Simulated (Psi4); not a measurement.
# AgF (SMILES [F][Ag]): CCSD(T)/def2-TZVP (core potential)

What is the energy change on altering one bond length of AgF at CCSD(T)/def2-TZVP (core potential)? 

Program for the calculation: Psi4 1.11.

1 further run of the same task is left out (set aside as unsound or not needed).

## (1) The structure to begin with

AgF: 2 atoms, total charge 0, spin state singlet. SMILES: `[F][Ag]`. The shape is that of a PBE0-D4/def2-TZVP optimisation.

Bond lengths: F1–Ag2 1.986 Å.

## (2) A single-point energy at CCSD(T)/def2-TZVP (core potential)

File agf.xyz:

```xyz
2
AgF
F      0.860000    -0.334300     0.425600
Ag    -0.830500     0.274100    -0.421500
```

File run_ase.py:

```python
import numpy as np
from ase.calculators.psi4 import Psi4
from ase.io import read

a = read('agf.xyz')
calc = Psi4(atoms=a, method='ccsd(t)', basis='def2-TZVP', memory='1600MB', num_threads=1, charge=0, multiplicity=1, label='calc')
calc.psi4.set_options({'puream': True, 'e_convergence': 1e-09, 'd_convergence': 1e-08, 'scf_type': 'pk', 'num_frozen_docc': 1})
a.calc = calc

print(f'energy: {a.get_potential_energy():.6f} eV')
```

Launch:

```bash
python run_ase.py
```

calc.dat:

```text
[...]
    !!!  WARNING: ECP capability is in beta. Please check occupations closely.  !!!
[...]
  Running in c1 symmetry.
[...]
  Nuclear repulsion =   45.555955651914481
[...]
  Multiplicity = 1
[...]
  Nalpha       = 14
  Nbeta        = 14
[...]
    Number of basis functions: 71
[...]
   @RHF iter   1:  -245.47868344688129   -6.85568e-01   7.47084e-03 ADIIS/DIIS
[...]
   @RHF iter  12:  -245.58815904445197   -2.00089e-11   8.11268e-09 DIIS
[...]
    Orbital Energies [Eh]
    ---------------------
    Doubly Occupied:
       1A    -26.111490     2A     -4.364614     3A     -2.820554
       4A     -2.820554     5A     -2.819256     6A     -1.373754
       7A     -0.579334     8A     -0.560258     9A     -0.560258
      10A     -0.546956    11A     -0.546956    12A     -0.455799
      13A     -0.455799    14A     -0.429372
[...]
  @RHF Final Energy:  -245.58815904445197
   => Energetics <=
    Nuclear Repulsion Energy =             45.5559556519144806
    One-Electron Energy =                -493.3983230084226079
    Two-Electron Energy =                 202.2542083120561642
    Total Energy =                       -245.5881590444519702
[...]
 Multipole Moments:
 ------------------------------------------------------------------------------------
     Multipole            Electronic (a.u.)      Nuclear  (a.u.)        Total (a.u.)
 ------------------------------------------------------------------------------------
 L = 1.  Multiply by 2.5417464519 to convert [e a0] to [Debye]
 Dipole X            :        -17.6338902           15.2537987           -2.3800916
 Dipole Y            :          6.3463229           -5.4897433            0.8565795
 Dipole Z            :         -8.8362429            7.6435923           -1.1926506
 Magnitude           :                                                    2.7966014
[...]
      * MP2 total energy                      = -246.314748362028070
[...]
      * CCSD total energy                     = -246.287542248922023
[...]
      * CCSD(T) total energy                  = -246.303765454801493
```

The script printed:

```text
energy: -6702.266841 eV
```

It took 16 s on 1 thread of AMD EPYC 9R45 (Zen 5), shared host; peak memory 0.4 GiB.

## (3) The distorted shape at the same level

File agf.xyz:

```xyz
2
AgF
F      1.113589    -0.425565     0.552672
Ag    -0.830500     0.274100    -0.421500
```

File agf_ase.py:

```python
import numpy as np
from ase.calculators.psi4 import Psi4
from ase.io import read

a = read('agf.xyz')
calc = Psi4(atoms=a, method='ccsd(t)', basis='def2-TZVP', memory='1600MB', num_threads=1, charge=0, multiplicity=1, label='agf')
calc.psi4.set_options({'puream': True, 'e_convergence': 1e-09, 'd_convergence': 1e-08, 'scf_type': 'pk', 'num_frozen_docc': 1})
a.calc = calc

print(f'energy: {a.get_potential_energy():.6f} eV')
```

Launch:

```bash
python agf_ase.py
```

agf.dat:

```text
[...]
    !!!  WARNING: ECP capability is in beta. Please check occupations closely.  !!!
[...]
  Running in c1 symmetry.
[...]
  Nuclear repulsion =   39.613589525736515
[...]
  Multiplicity = 1
[...]
  Nalpha       = 14
  Nbeta        = 14
[...]
    Number of basis functions: 71
[...]
   @RHF iter   1:  -245.46580573352597   -7.71755e-01   7.47635e-03 ADIIS/DIIS
[...]
   @RHF iter  12:  -245.57758159393941   -1.66267e-11   4.12854e-09 DIIS
[...]
    Orbital Energies [Eh]
    ---------------------
    Doubly Occupied:
       1A    -26.080389     2A     -4.385352     3A     -2.842902
       4A     -2.842902     5A     -2.839103     6A     -1.329273
       7A     -0.571143     8A     -0.569487     9A     -0.569487
      10A     -0.567264    11A     -0.567264    12A     -0.432257
      13A     -0.432257    14A     -0.419690
[...]
  @RHF Final Energy:  -245.57758159393941
   => Energetics <=
    Nuclear Repulsion Energy =             39.6135895257365149
    One-Electron Energy =                -481.4848067849121094
    Two-Electron Energy =                 196.2936356652361667
    Total Energy =                       -245.5775815939394136
[...]
 Multipole Moments:
 ------------------------------------------------------------------------------------
     Multipole            Electronic (a.u.)      Nuclear  (a.u.)        Total (a.u.)
 ------------------------------------------------------------------------------------
 L = 1.  Multiply by 2.5417464519 to convert [e a0] to [Debye]
 Dipole X            :        -20.4508548           17.5419948           -2.9088600
 Dipole Y            :          7.3601298           -6.3132500            1.0468798
 Dipole Z            :        -10.2478077            8.7901944           -1.4576133
 Magnitude           :                                                    3.4179029
[...]
      * MP2 total energy                      = -246.297745573206129
[...]
      * CCSD total energy                     = -246.272176724354608
[...]
      * CCSD(T) total energy                  = -246.288371774421933
```

Standard output:

```text
energy: -6701.847958 eV
```

It took 16 s on 1 thread of AMD EPYC 9R45 (Zen 5), shared host; peak memory 0.4 GiB.

## (4) Outcome

At CCSD(T)/def2-TZVP (core potential), 1 core orbital frozen:

```
                                                          quantity          value
                                         first shape: total energy  -246.30377 Eh
                  first shape: HOMO energy (Hartree–Fock orbitals)      -11.68 eV
                  first shape: LUMO energy (Hartree–Fock orbitals)       -0.47 eV
                first shape: HOMO–LUMO gap (Hartree–Fock orbitals)       11.21 eV
           first shape: correlation energy (1 core orbital frozen)     -715.6 mEh
                                       first shape: (T) correction     -16.22 mEh
                                        first shape: T1 diagnostic          0.022
                                     distorted shape: total energy  -246.28837 Eh
              distorted shape: HOMO energy (Hartree–Fock orbitals)      -11.42 eV
              distorted shape: LUMO energy (Hartree–Fock orbitals)       -0.88 eV
            distorted shape: HOMO–LUMO gap (Hartree–Fock orbitals)       10.54 eV
       distorted shape: correlation energy (1 core orbital frozen)     -710.8 mEh
                                   distorted shape: (T) correction     -16.20 mEh
                                    distorted shape: T1 diagnostic          0.023
energy change with the F1–Ag2 bond stretched from 1.986 to 2.284 Å       0.419 eV
```

In words: With the F1–Ag2 bond stretched from 1.986 to 2.284 Å the energy rises by 0.42 eV (40.4 kJ/mol). The first shape isn't relaxed at this level, so the change isn't measured from a minimum. The triples (first shape) make up 2.3 % of the correlation energy. The triples (distorted shape) make up 2.3 % of the correlation energy.
